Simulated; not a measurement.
# Sr6Te: from a guess to a relaxed structure, part 3 of 4

Aim: relax a trial structure of Sr6Te and see where it ends.

DFT PBE, scalar-relativistic, plane waves, PAW. Earlier steps stand in the parts before.

**4. Final relaxation**

The end of the coarse run is made exact in the group found at a tolerance of 0.06 Å and reduced to its primitive cell.

Contents of input.yaml:

```yaml
crystal:
  lattice:
    - [9.4534493507, 0.0, 0.0]
    - [0.0, 9.4534493507, 0.0]
    - [0.0, 0.0, 9.4534493507]
  atoms:
    - { symbol: Sr, position: [0.2026035074, 0.5, 0.5] }
    - { symbol: Sr, position: [0.5, 0.2026035074, 0.5] }
    - { symbol: Sr, position: [0.7973964926, 0.5, 0.5] }
    - { symbol: Sr, position: [0.5, 0.7973964926, 0.5] }
    - { symbol: Sr, position: [0.5, 0.5, 0.2026035074] }
    - { symbol: Sr, position: [0.5, 0.5, 0.7973964926] }
    - { symbol: Te, position: [0.0, 0.0, 0.0] }
basis:
  ecutwfc: 420
kpoints:
  mp_grid: { grid: [4, 4, 4] }
hamiltonian:
  xc: pbe
scf:
  occupations: { method: gaussian, width: 0.1 }
output:
  forces: true
  stress: true
  eigenvalues: true
relax:
  adjacent_minimum: "off"
  f_tol: 0.01
  max_steps: 80
  cell: { stress_tol: 0.05 }
```

On the command line:

```sh
$ dft run input.yaml --threads 1 --pin off --max-ram 2048MiB --backend cpu --events-out ev --progress --plain --runs-dir out
```

The program printed:

```text
Warning: RAYON_NUM_THREADS=1 ignored (pool sized by the plan → 1); use --threads N
[... 9 set-up lines as earlier in the session ...]
Crystal: 7 atoms, lattice volume = 844.833 Å³
Basis set: ecut = 420 eV, 16519 PW (Γ), exchange–correlation on 128×128×128 points (8 copies of the dense FFT grid, shifted against one another)
Bands: 46, of which v1, the nominal top of the filled ones, is band 38 counted from 1 (37 counted from 0)
[... 1 set-up line as earlier in the session ...]
Space group: Pm-3m (ITA 221), of the structure as read, at distance tolerance 9.5e-5 Å
k-points: 10 of 64
[... 8 set-up lines as earlier in the session ...]
SCF iter   1: F=—  HF=-28242.249849 eV  |F-HF|=—  |Δ(HF+E_count)|=         —  Δρ=1.30e-2  dr2=1.31e1  ethr=1.77e-3  ⟨swp⟩=14.4  Hψ=2734  notcnv=0
preconditioner: auto → LDOS  [metal: Δε(μ)=0.031 eV  Ē_g=2.311 eV  σ=0.100 eV  W_gap=0.17  n_scr=80 (ndim 8)  ℏωp=5.1 eV  f_vac=0.307  D(μ)=6.99/eV (n_scr^D=26)  β→1.0]
SCF iter   2: F=—  HF=-28271.447581 eV  |F-HF|=—  |Δ(HF+E_count)|=    2.92e1  Δρ=4.00e-2  dr2=1.26e2  ethr=1.77e-3  ⟨swp⟩=7.7  Hψ=1540  notcnv=0  defer=1  recentre
SCF iter   3: F=—  HF=-28238.656207 eV  |F-HF|=—  |Δ(HF+E_count)|=    3.28e1  Δρ=6.14e-3  dr2=4.30e0  ethr=1.77e-3  ⟨swp⟩=6.7  Hψ=1564  notcnv=0  defer=3
SCF iter   4: F=—  HF=-28238.644305 eV  |F-HF|=—  |Δ(HF+E_count)|=   1.19e-2  Δρ=1.66e-2  dr2=2.13e1  ethr=1.77e-3  ⟨swp⟩=4.2  Hψ=702  notcnv=0  defer=1  recentre
SCF iter   5: F=—  HF=-28239.973042 eV  |F-HF|=—  |Δ(HF+E_count)|=    1.33e0  Δρ=1.04e-2  dr2=8.34e0  ethr=1.77e-3  ⟨swp⟩=3.9  Hψ=886  notcnv=0
SCF iter   6: F=—  HF=-28238.471801 eV  |F-HF|=—  |Δ(HF+E_count)|=    1.50e0  Δρ=6.03e-3  dr2=3.45e0  ethr=1.77e-3  ⟨swp⟩=3.0  Hψ=741  notcnv=0
SCF iter   7: F=—  HF=-28238.300209 eV  |F-HF|=—  |Δ(HF+E_count)|=   1.72e-1  Δρ=4.88e-3  dr2=2.33e0  ethr=1.77e-3  ⟨swp⟩=1.5  Hψ=575  notcnv=0
SCF iter   8: F=—  HF=-28238.222057 eV  |F-HF|=—  |Δ(HF+E_count)|=   7.82e-2  Δρ=3.82e-3  dr2=1.43e0  ethr=1.77e-3  ⟨swp⟩=1.0  Hψ=476  notcnv=0
SCF iter   9: F=—  HF=-28238.239874 eV  |F-HF|=—  |Δ(HF+E_count)|=   1.78e-2  Δρ=7.16e-3  dr2=4.23e0  ethr=1.77e-3  ⟨swp⟩=1.6  Hψ=477  notcnv=0  recentre
SCF iter  10: F=—  HF=-28238.318228 eV  |F-HF|=—  |Δ(HF+E_count)|=   7.84e-2  Δρ=5.28e-3  dr2=2.48e0  ethr=1.77e-3  ⟨swp⟩=1.7  Hψ=573  notcnv=0
SCF iter  11: F=—  HF=-28238.179096 eV  |F-HF|=—  |Δ(HF+E_count)|=   1.39e-1  Δρ=2.64e-3  dr2=6.72e-1  ethr=1.77e-3  ⟨swp⟩=1.2  Hψ=470  notcnv=0
SCF iter  12: F=—  HF=-28238.155962 eV  |F-HF|=—  |Δ(HF+E_count)|=   2.31e-2  Δρ=1.15e-4  dr2=3.17e-4  ethr=8.85e-4  ⟨swp⟩=1.1  Hψ=501  notcnv=0
SCF iter  13: F=—  HF=-28238.166559 eV  |F-HF|=—  |Δ(HF+E_count)|=   1.06e-2  Δρ=2.30e-3  dr2=4.67e-1  ethr=4.17e-7  ⟨swp⟩=4.8  Hψ=740  notcnv=0
SCF iter  14: F=—  HF=-28238.157207 eV  |F-HF|=—  |Δ(HF+E_count)|=   9.35e-3  Δρ=5.80e-4  dr2=2.99e-2  ethr=4.17e-7  ⟨swp⟩=4.1  Hψ=658  notcnv=0
SCF iter  15: F=—  HF=-28238.156518 eV  |F-HF|=—  |Δ(HF+E_count)|=   6.88e-4  Δρ=1.47e-4  dr2=1.97e-3  ethr=4.17e-7  ⟨swp⟩=2.3  Hψ=537  notcnv=0
SCF iter  16: F=—  HF=-28238.156458 eV  |F-HF|=—  |Δ(HF+E_count)|=   6.05e-5  Δρ=4.20e-5  dr2=1.59e-4  ethr=4.17e-7  ⟨swp⟩=1.5  Hψ=468  notcnv=0
SCF iter  17: F=—  HF=-28238.156477 eV  |F-HF|=—  |Δ(HF+E_count)|=   1.97e-5  Δρ=7.21e-6  dr2=4.31e-6  ethr=2.09e-7  ⟨swp⟩=1.0  Hψ=460  notcnv=0
SCF iter  18: F=—  HF=-28238.156809 eV  |F-HF|=—  |Δ(HF+E_count)|=   3.31e-4  Δρ=2.63e-6  dr2=4.81e-7  ethr=5.67e-9  ⟨swp⟩=2.1  Hψ=493  notcnv=0
SCF iter  19: F=-28238.156809 eV  HF=-28238.156809 eV  |F-HF|=3.20e-10  |Δ(HF+E_count)|=   1.70e-8  Δρ=4.68e-7  dr2=3.63e-9  ethr=1.32e-10  ⟨swp⟩=17.3  Hψ=2859  notcnv=0
SCF 1 converged in 19 iterations: F = -28238.156809 eV  dr2 = 3.63e-9
relax step   1: F+E_penalty+E_count = -28238.15680859 eV  Δ(F+E_penalty+E_count) = +0.000e0 eV  max|allowed force component| = 2.093e-2 eV/Å  Δτ_max = 0.0000 Å  P = +0.393 GPa  Ω = 844.833 Å³  (19 SCF iters, dr2 threshold 1.00e-7 eV, accepted)
Crystal: 7 atoms, lattice volume = 868.981 Å³
Basis set: ecut = 420 eV, 17071 PW (Γ), exchange–correlation on 128×128×128 points (8 copies of the dense FFT grid, shifted against one another)
[... 2 set-up lines as earlier in the session ...]
iter 1 solved again at ethr=1.49e-3 eV; its pass at ethr=3.10e-3 eV (dr2=1.13e0 eV) is discarded
SCF iter   1: F=—  HF=-28238.248992 eV  |F-HF|=—  |Δ(HF+E_count)|=         —  Δρ=3.65e-3  dr2=1.13e0  ethr=1.49e-3  ⟨swp⟩=1.0  Hψ=2276  notcnv=0
preconditioner: auto → LDOS  [metal: Δε(μ)=0.038 eV  Ē_g=1.365 eV  σ=0.100 eV  W_gap=0.21  n_scr=80 (ndim 8)  ℏωp=5.0 eV  f_vac=0.340  D(μ)=12.20/eV (n_scr^D=56)  β→1.0]
SCF iter   2: F=—  HF=-28238.265018 eV  |F-HF|=—  |Δ(HF+E_count)|=   1.60e-2  Δρ=5.65e-3  dr2=2.93e0  ethr=1.49e-3  ⟨swp⟩=1.7  Hψ=469  notcnv=0  recentre
SCF iter   3: F=—  HF=-28238.216659 eV  |F-HF|=—  |Δ(HF+E_count)|=   4.84e-2  Δρ=1.61e-3  dr2=2.25e-1  ethr=1.49e-3  ⟨swp⟩=1.4  Hψ=544  notcnv=0
SCF iter   4: F=—  HF=-28238.211661 eV  |F-HF|=—  |Δ(HF+E_count)|=   5.00e-3  Δρ=6.59e-4  dr2=3.85e-2  ethr=2.97e-4  ⟨swp⟩=1.0  Hψ=460  notcnv=0
SCF iter   5: F=—  HF=-28238.211223 eV  |F-HF|=—  |Δ(HF+E_count)|=   4.38e-4  Δρ=3.58e-4  dr2=1.19e-2  ethr=5.07e-5  ⟨swp⟩=1.0  Hψ=460  notcnv=0
SCF iter   6: F=—  HF=-28238.210990 eV  |F-HF|=—  |Δ(HF+E_count)|=   2.33e-4  Δρ=4.53e-5  dr2=1.86e-4  ethr=1.56e-5  ⟨swp⟩=1.0  Hψ=460  notcnv=0
SCF iter   7: F=—  HF=-28238.211394 eV  |F-HF|=—  |Δ(HF+E_count)|=   4.04e-4  Δρ=2.58e-5  dr2=4.26e-5  ethr=2.44e-7  ⟨swp⟩=2.1  Hψ=512  notcnv=0
SCF iter   8: F=—  HF=-28238.211395 eV  |F-HF|=—  |Δ(HF+E_count)|=   8.01e-7  Δρ=1.13e-5  dr2=8.16e-6  ethr=5.61e-8  ⟨swp⟩=1.2  Hψ=465  notcnv=0
SCF iter   9: F=—  HF=-28238.211395 eV  |F-HF|=—  |Δ(HF+E_count)|=   2.59e-7  Δρ=8.67e-6  dr2=6.53e-6  ethr=1.07e-8  ⟨swp⟩=2.0  Hψ=496  notcnv=0
SCF iter  10: F=—  HF=-28238.211395 eV  |F-HF|=—  |Δ(HF+E_count)|=   4.59e-8  Δρ=3.84e-6  dr2=1.37e-6  ethr=8.59e-9  ⟨swp⟩=1.0  Hψ=460  notcnv=0
SCF iter  11: F=-28238.211395 eV  HF=-28238.211395 eV  |F-HF|=5.47e-8  |Δ(HF+E_count)|=   1.68e-8  Δρ=7.74e-7  dr2=6.07e-8  ethr=5.08e-10  ⟨swp⟩=13.6  Hψ=2003  notcnv=0
SCF 2 converged in 11 iterations: F = -28238.211395 eV  dr2 = 6.07e-8
relax step   2: F+E_penalty+E_count = -28238.21139508 eV  Δ(F+E_penalty+E_count) = -5.459e-2 eV  max|allowed force component| = 1.995e-2 eV/Å  Δτ_max = 0.0116 Å  P = +0.335 GPa  Ω = 868.981 Å³  energy of the carried Pulay correction = -2.128e-4 eV  (11 SCF iters, dr2 threshold 3.86e-7 eV, accepted)
Crystal: 7 atoms, lattice volume = 1004.038 Å³
Basis set: ecut = 420 eV, 19549 PW (Γ), exchange–correlation on 128×128×128 points (8 copies of the dense FFT grid, shifted against one another)
SCF iter   1: F=—  HF=-28239.146183 eV  |F-HF|=—  |Δ(HF+E_count)|=         —  Δρ=8.43e-3  dr2=6.83e0  ethr=3.10e-3  ⟨swp⟩=10.8  Hψ=2295  notcnv=0
preconditioner: auto → LDOS  [metal: Δε(μ)=0.007 eV  Ē_g=1.567 eV  σ=0.100 eV  W_gap=0.04  n_scr=80 (ndim 8)  ℏωp=4.7 eV  f_vac=0.382  D(μ)=7.53/eV (n_scr^D=26)  β→1.0]
SCF iter   2: F=—  HF=-28267.611766 eV  |F-HF|=—  |Δ(HF+E_count)|=    2.85e1  Δρ=3.38e-2  dr2=1.23e2  ethr=3.10e-3  ⟨swp⟩=5.4  Hψ=1180  notcnv=0  defer=24  recentre
SCF iter   3: F=—  HF=-28238.545000 eV  |F-HF|=—  |Δ(HF+E_count)|=    2.91e1  Δρ=9.25e-3  dr2=7.73e0  ethr=3.10e-3  ⟨swp⟩=4.2  Hψ=1162  notcnv=0  defer=5
SCF iter   4: F=—  HF=-28238.555564 eV  |F-HF|=—  |Δ(HF+E_count)|=   1.06e-2  Δρ=6.20e-3  dr2=4.17e0  ethr=3.10e-3  ⟨swp⟩=2.6  Hψ=596  notcnv=0
SCF iter   5: F=—  HF=-28238.359000 eV  |F-HF|=—  |Δ(HF+E_count)|=   1.97e-1  Δρ=4.19e-3  dr2=1.52e0  ethr=3.10e-3  ⟨swp⟩=1.0  Hψ=540  notcnv=0
SCF iter   6: F=—  HF=-28238.514307 eV  |F-HF|=—  |Δ(HF+E_count)|=   1.55e-1  Δρ=9.67e-3  dr2=9.35e0  ethr=1.99e-3  ⟨swp⟩=1.5  Hψ=471  notcnv=0  defer=2  recentre
SCF iter   7: F=—  HF=-28238.383930 eV  |F-HF|=—  |Δ(HF+E_count)|=   1.30e-1  Δρ=6.18e-3  dr2=3.74e0  ethr=1.99e-3  ⟨swp⟩=1.4  Hψ=477  notcnv=0  defer=1
SCF iter   8: F=—  HF=-28238.282492 eV  |F-HF|=—  |Δ(HF+E_count)|=   1.01e-1  Δρ=6.20e-4  dr2=2.27e-2  ethr=1.99e-3  ⟨swp⟩=1.7  Hψ=513  notcnv=0
SCF iter   9: F=—  HF=-28238.320184 eV  |F-HF|=—  |Δ(HF+E_count)|=   3.77e-2  Δρ=3.72e-3  dr2=1.40e0  ethr=2.99e-5  ⟨swp⟩=3.0  Hψ=638  notcnv=0
SCF iter  10: F=—  HF=-28238.281078 eV  |F-HF|=—  |Δ(HF+E_count)|=   3.91e-2  Δρ=6.02e-4  dr2=3.48e-2  ethr=2.99e-5  ⟨swp⟩=2.2  Hψ=564  notcnv=0
SCF iter  11: F=—  HF=-28238.280473 eV  |F-HF|=—  |Δ(HF+E_count)|=   6.06e-4  Δρ=1.75e-4  dr2=3.10e-3  ethr=2.99e-5  ⟨swp⟩=1.0  Hψ=500  notcnv=0
SCF iter  12: F=—  HF=-28238.280417 eV  |F-HF|=—  |Δ(HF+E_count)|=   5.53e-5  Δρ=3.49e-5  dr2=3.90e-5  ethr=4.08e-6  ⟨swp⟩=1.1  Hψ=461  notcnv=0
SCF iter  13: F=—  HF=-28238.281009 eV  |F-HF|=—  |Δ(HF+E_count)|=   5.91e-4  Δρ=2.03e-5  dr2=2.21e-5  ethr=5.13e-8  ⟨swp⟩=3.5  Hψ=630  notcnv=0
SCF iter  14: F=—  HF=-28238.281009 eV  |F-HF|=—  |Δ(HF+E_count)|=   6.92e-7  Δρ=9.63e-6  dr2=3.30e-6  ethr=2.91e-8  ⟨swp⟩=2.1  Hψ=702  notcnv=0
SCF iter  15: F=—  HF=-28238.281009 eV  |F-HF|=—  |Δ(HF+E_count)|=   1.13e-7  Δρ=5.52e-6  dr2=2.76e-6  ethr=4.34e-9  ⟨swp⟩=1.7  Hψ=498  notcnv=0
SCF iter  16: F=-28238.281009 eV  HF=-28238.281009 eV  |F-HF|=5.68e-8  |Δ(HF+E_count)|=   1.70e-7  Δρ=1.06e-6  dr2=7.04e-8  ethr=3.69e-10  ⟨swp⟩=13.4  Hψ=2842  notcnv=0
SCF 3 converged in 16 iterations: F = -28238.281009 eV  dr2 = 7.04e-8
relax step   3: F+E_penalty+E_count = -28238.28100895 eV  Δ(F+E_penalty+E_count) = -6.961e-2 eV  max|allowed force component| = 3.365e-1 eV/Å  Δτ_max = 0.0652 Å  P = +0.017 GPa  Ω = 1004.038 Å³  energy of the carried Pulay correction = -1.301e-3 eV  (16 SCF iters, dr2 threshold 2.81e-7 eV, accepted)
[... 14 lines left out ...]
relax step   4: F+E_penalty+E_count = -28238.36298516 eV  Δ(F+E_penalty+E_count) = -8.198e-2 eV  max|allowed force component| = 2.240e-2 eV/Å  Δτ_max = 0.0954 Å  P = -0.042 GPa  Ω = 1056.161 Å³  energy of the carried Pulay correction = -1.680e-3 eV  (8 SCF iters, dr2 threshold 7.00e-7 eV, accepted)
[... 14 lines left out ...]
relax step   5: F+E_penalty+E_count = -28238.36745829 eV  Δ(F+E_penalty+E_count) = -4.473e-3 eV  max|allowed force component| = 1.165e-2 eV/Å  Δτ_max = 0.0079 Å  P = +0.001 GPa  Ω = 1030.010 Å³  energy of the carried Pulay correction = -1.493e-3 eV  (9 SCF iters, dr2 threshold 3.14e-8 eV, accepted)
[... 11 lines left out ...]
relax step   6: F+E_penalty+E_count = -28238.36758952 eV  Δ(F+E_penalty+E_count) = -1.312e-4 eV  max|allowed force component| = 1.731e-4 eV/Å  Δτ_max = 0.0034 Å  P = +0.000 GPa  Ω = 1029.050 Å³  energy of the carried Pulay correction = -1.486e-3 eV  (6 SCF iters, dr2 threshold 8.48e-9 eV, accepted)
Basis set: ecut = 420 eV, 20005 PW (Γ), exchange–correlation on 144×144×144 points (8 copies of the dense FFT grid, shifted against one another)
Initial wavefunctions: pseudopotential atomic-orbital guess (no wavefunctions were taken with the density)
iter 1 solved again at ethr=3.12e-5 eV; its pass at ethr=3.10e-3 eV (dr2=2.37e-2 eV) is discarded
SCF iter   1: F=—  HF=-28238.358531 eV  |F-HF|=—  |Δ(HF+E_count)|=         —  Δρ=1.16e-4  dr2=2.65e-4  ethr=3.12e-5  ⟨swp⟩=4.7  Hψ=3736  notcnv=0
eigensolver tolerance schedule: the retry pair's looser diagonalisation over-reported the residual by 88.61 of it (diagonalisation noise at 9.20 of the residual, at the tolerance the schedule requests for it); recorded, not acted on — ethr = c·dr2/N_el stays at c = 1.0e-1
preconditioner: auto → LDOS  [metal: Δε(μ)=0.086 eV  Ē_g=1.294 eV  σ=0.100 eV  W_gap=0.44  n_scr=92 (ndim 8)  ℏωp=4.6 eV  f_vac=0.392  D(μ)=24.57/eV (n_scr^D=170)  β→1.0]
SCF iter   2: F=—  HF=-28238.369179 eV  |F-HF|=—  |Δ(HF+E_count)|=   1.06e-2  Δρ=5.34e-5  dr2=2.30e-4  ethr=3.49e-7  ⟨swp⟩=4.5  Hψ=1026  notcnv=0
SCF iter   3: F=—  HF=-28238.369088 eV  |F-HF|=—  |Δ(HF+E_count)|=   9.03e-5  Δρ=2.25e-5  dr2=3.71e-5  ethr=3.03e-7  ⟨swp⟩=1.0  Hψ=460  notcnv=0
SCF iter   4: F=—  HF=-28238.369120 eV  |F-HF|=—  |Δ(HF+E_count)|=   3.18e-5  Δρ=1.13e-5  dr2=9.62e-6  ethr=4.88e-8  ⟨swp⟩=2.0  Hψ=512  notcnv=0
SCF iter   5: F=—  HF=-28238.369138 eV  |F-HF|=—  |Δ(HF+E_count)|=   1.85e-5  Δρ=2.08e-6  dr2=1.97e-7  ethr=1.27e-8  ⟨swp⟩=2.2  Hψ=513  notcnv=0
SCF iter   6: F=—  HF=-28238.369446 eV  |F-HF|=—  |Δ(HF+E_count)|=   3.08e-4  Δρ=1.88e-6  dr2=2.47e-7  ethr=2.59e-10  ⟨swp⟩=4.3  Hψ=900  notcnv=0
SCF iter   7: F=—  HF=-28238.369446 eV  |F-HF|=—  |Δ(HF+E_count)|=  4.47e-10  Δρ=8.09e-7  dr2=4.39e-8  ethr=2.59e-10  ⟨swp⟩=1.0  Hψ=460  notcnv=0
SCF iter   8: F=—  HF=-28238.369446 eV  |F-HF|=—  |Δ(HF+E_count)|=   2.35e-9  Δρ=1.74e-7  dr2=2.24e-9  ethr=5.78e-11  ⟨swp⟩=2.1  Hψ=545  notcnv=0
SCF iter   9: F=—  HF=-28238.369446 eV  |F-HF|=—  |Δ(HF+E_count)|=  1.27e-10  Δρ=9.96e-8  dr2=6.14e-10  ethr=2.95e-12  ⟨swp⟩=2.5  Hψ=538  notcnv=0
SCF iter  10: F=-28238.369446 eV  HF=-28238.369446 eV  |F-HF|=7.28e-12  |Δ(HF+E_count)|=  6.55e-11  Δρ=2.32e-8  dr2=9.13e-12  ethr=1.00e-12  ⟨swp⟩=19.0  Hψ=2661  notcnv=0
SCF 7 converged in 10 iterations: F = -28238.369446 eV  dr2 = 9.13e-12
relax step   7: F+E_penalty+E_count = -28238.36944608 eV  Δ(F+E_penalty+E_count) = -1.857e-3 eV  max|allowed force component| = 2.391e-4 eV/Å  Δτ_max = 0.0000 Å  P = +0.001 GPa  Ω = 1029.050 Å³  stress off target by 1.26e-3 GPa  SCF on the basis re-selected at this cell (its energy is not comparable with the rows above)  (10 SCF iters)
basis re-selected at this cell: Δ(F+E_penalty+E_count) = -1.857e-3 eV, ΔP = +0.001 GPa vs the last step (what re-selecting the basis moved, of the pressure what is left beyond the Pulay correction that the steps carried, after the strain that the cell walked since its last selection, with what the two solves' SCF thresholds leave and, on support functions, any second-order correction that the steps lacked; it is no measure of the basis error at this ecutwfc). The dense FFT grid was sized anew with the basis: this SCF ran on 72×72×72 points, the steps before it on 64×64×64, so part of this shift can come from that change (see relax.cell in the input reference). This SCF's stress stands 1.26e-3 GPa from its target on what of the cell is left free (relax.cell.stress_tol is 5.00e-2 GPa) and its largest allowed force component is 2.39e-4 eV/Å (relax.f_tol is 1.00e-2 eV/Å): within both
SCF converged after 10 iterations
Free energy (F): -28238.369446 eV
Harris-Foulkes:  -28238.369446 eV  (|F-HF|=7.28e-12)
Internal energy: -28238.246382 eV  (E = F + TS)
E sigma→0 (E₀):  -28238.307914 eV
Entropy (-TS):   -0.123065 eV (-17.581 meV/atom)
Fermi energy:    -0.047653 eV
--- Per-component energies (eV) ---
  E_band       = -1540.163611
  E_kinetic    = 1614.502466
  E_local      = -9607.868558  (includes V_loc(G=0)·N_el)
  E_nonlocal   = 911.719380
  E_hartree    = 3606.227448
  E_xc         = -1141.424064
  E_vxc        = -1045.607282  (∫ρ·V_xc dr)
  E_paw        = -20831.337824  (= ΣΔE_a)
  E_vpaw       = -625.364472  (= ΣTr[D̂ρ^β])
  E_aug_tail   = -0.000194  (compensation charges beyond the density's cutoff)
  E_ewald      = -2790.065036
  E_smearing   = -0.123065  (= −TS)
  E_closure    = -0.000000  (closes the sum)
  Σ components = -28238.369446   (vs F -28238.369446, Δ=0.00e0)
--- Forces (eV/Å), atoms counted from 1 ---
  atom   1  Sr     0.00023911     0.00000000    -0.00000000
  atom   2  Sr     0.00000000     0.00023911     0.00000000
  atom   3  Sr    -0.00023911    -0.00000000     0.00000000
  atom   4  Sr    -0.00000000    -0.00023911    -0.00000000
  atom   5  Sr     0.00000000    -0.00000000     0.00023911
  atom   6  Sr    -0.00000000     0.00000000    -0.00023911
  atom   7  Te    -0.00000000     0.00000000     0.00000000
  max |Σ_I F_I| component: 8.70e-18 eV/Å
--- Stress (GPa, compression-positive) ---
        0.001255      -0.000000       0.000000
       -0.000000       0.001255      -0.000000
        0.000000      -0.000000       0.001255
  P = ⅓ Tr σ = 0.0013 GPa (0.013 kbar)
--- Band table (eV; the first three rows and the last of 10) ---
  k-point 0: bands = ["-37.6263", "-37.6181", "-37.6181", "-37.6176", "-37.6176", "-37.6176", "-35.1450", "-35.1450", "-35.1449", "-35.1449", "-35.1449", "-19.6412", "-19.6412", "-19.6412", "-19.6305", "-19.6305", "-19.6305", "-19.6107", "-19.6107", "-19.6107", "-19.5991", "-19.5790", "-19.5790", "-19.5790", "-19.5052", "-19.5052", "-19.4617", "-19.4617", "-19.4617", "-8.8584", "-2.7895", "-0.9660", "-0.9660", "-0.9660", "-0.8102", "-0.8102", "-0.1233", "-0.1131", "-0.1131", "-0.1131", "0.3152", "0.3152", "0.3152", "0.6339", "0.7513", "0.8113"]
  k-point 1: bands = ["-37.6260", "-37.6198", "-37.6181", "-37.6176", "-37.6176", "-37.6163", "-35.1450", "-35.1450", "-35.1449", "-35.1449", "-35.1449", "-19.6430", "-19.6430", "-19.6412", "-19.6332", "-19.6291", "-19.6291", "-19.6107", "-19.6090", "-19.6090", "-19.5923", "-19.5804", "-19.5804", "-19.5790", "-19.5138", "-19.5052", "-19.4617", "-19.4617", "-19.4572", "-8.8584", "-2.7365", "-1.3939", "-0.9600", "-0.9600", "-0.8023", "-0.3788", "-0.1526", "-0.1196", "-0.1196", "0.0053", "0.3110", "0.3110", "0.3316", "0.5927", "0.7136", "0.7514"]
  k-point 2: bands = ["-37.6255", "-37.6209", "-37.6181", "-37.6176", "-37.6176", "-37.6157", "-35.1450", "-35.1450", "-35.1450", "-35.1450", "-35.1449", "-19.6445", "-19.6445", "-19.6412", "-19.6354", "-19.6280", "-19.6280", "-19.6107", "-19.6071", "-19.6071", "-19.5853", "-19.5820", "-19.5820", "-19.5790", "-19.5224", "-19.5052", "-19.4616", "-19.4616", "-19.4535", "-8.8584", "-2.6725", "-1.6182", "-0.9539", "-0.9539", "-0.7943", "-0.2694", "-0.1265", "-0.1265", "-0.0280", "0.1365", "0.3073", "0.3073", "0.3509", "0.5065", "0.6728", "0.6744"]
  k-point 9: bands = ["-37.6231", "-37.6209", "-37.6209", "-37.6209", "-37.6148", "-37.6148", "-35.1450", "-35.1450", "-35.1449", "-35.1449", "-35.1449", "-19.6474", "-19.6474", "-19.6474", "-19.6299", "-19.6299", "-19.6299", "-19.6044", "-19.6044", "-19.6044", "-19.5854", "-19.5854", "-19.5854", "-19.5347", "-19.5216", "-19.5216", "-19.5216", "-19.4391", "-19.4391", "-8.8584", "-2.3528", "-1.6022", "-1.6022", "-1.6022", "-0.1524", "-0.1524", "-0.1524", "0.2138", "0.3113", "0.3113", "0.3113", "0.5289", "0.5431", "0.5431", "0.5431", "0.6063"]
--- Relaxed structure (6 steps of the walk, 6 accepted, 1 SCFs on fresh bases) ---
  F+E_penalty+E_count = -28238.36944608 eV   max|allowed force component| = 2.391e-4 eV/Å   (the final SCF, on the basis selected at the relaxed cell)
  cell:  # Å, volume = 1029.0499 Å³
    - [10.095910092756949, -2.8728455003776267e-33, -2.8246972517679458e-33]
    - [-1.974078192996917e-33, 10.095910092756949, 6.419766481290785e-35]
    - [-2.054325274013051e-33, 6.419766481290785e-35, 10.09591009275695]
  atoms:
    - { symbol: Sr, position: [0.20584149765439116, 0.5, 0.5] }
    - { symbol: Sr, position: [0.5, 0.20584149765439116, 0.5] }
    - { symbol: Sr, position: [0.7941585023456088, 0.5, 0.5] }
    - { symbol: Sr, position: [0.5, 0.7941585023456088, 0.5] }
    - { symbol: Sr, position: [0.5, 0.5, 0.20584149765439125] }
    - { symbol: Sr, position: [0.5, 0.5, 0.7941585023456089] }
    - { symbol: Te, position: [-5.11183144852276e-19, -1.7050072219758612e-34, -2.162697920528863e-19] }
```

It took 4.2 min on 1 thread of Arm Neoverse V1, shared host; peak memory 1 GiB.

The steps of the relaxation:

| step | energy from step 1 (eV/cell) | largest force component (eV/Å) | pressure (GPa) | volume (Å³) |
| --- | --- | --- | --- | --- |
| 1 | 0.0000 | 0.0209 | 0.39 | 844.83 |
| 2 | -0.0546 | 0.0200 | 0.34 | 868.98 |
| 3 | -0.1242 | 0.3365 | 0.02 | 1004.04 |
| 4 | -0.2062 | 0.0224 | -0.04 | 1056.16 |
| 5 | -0.2106 | 0.0116 | 0.00 | 1030.01 |
| 6 | -0.2108 | 0.0002 | 0.00 | 1029.05 |
| 7 | -0.2126 | 0.0002 | 0.00 | 1029.05 |

Step 1 is the start. Step 7 repeats the geometry before it on a plane-wave basis chosen anew for that cell, so its energy need not be comparable with the rows above.

|  | before | after | change |
| --- | --- | --- | --- |
| a (Å) | 9.453 | 10.096 | +6.8 % |
| b (Å) | 9.453 | 10.096 | +6.8 % |
| c (Å) | 9.453 | 10.096 | +6.8 % |
| volume (Å³/atom) | 120.69 | 147.01 | +21.8 % |
| shortest distance (Å) | 3.831 | 4.156 | +8.5 % |
| space group (0.01 Å) | Pm-3m | Pm-3m | same |

The run keeps the 48 symmetry operations of the start, so it could not have lowered the symmetry.

(Continued in part 4 of 4.)
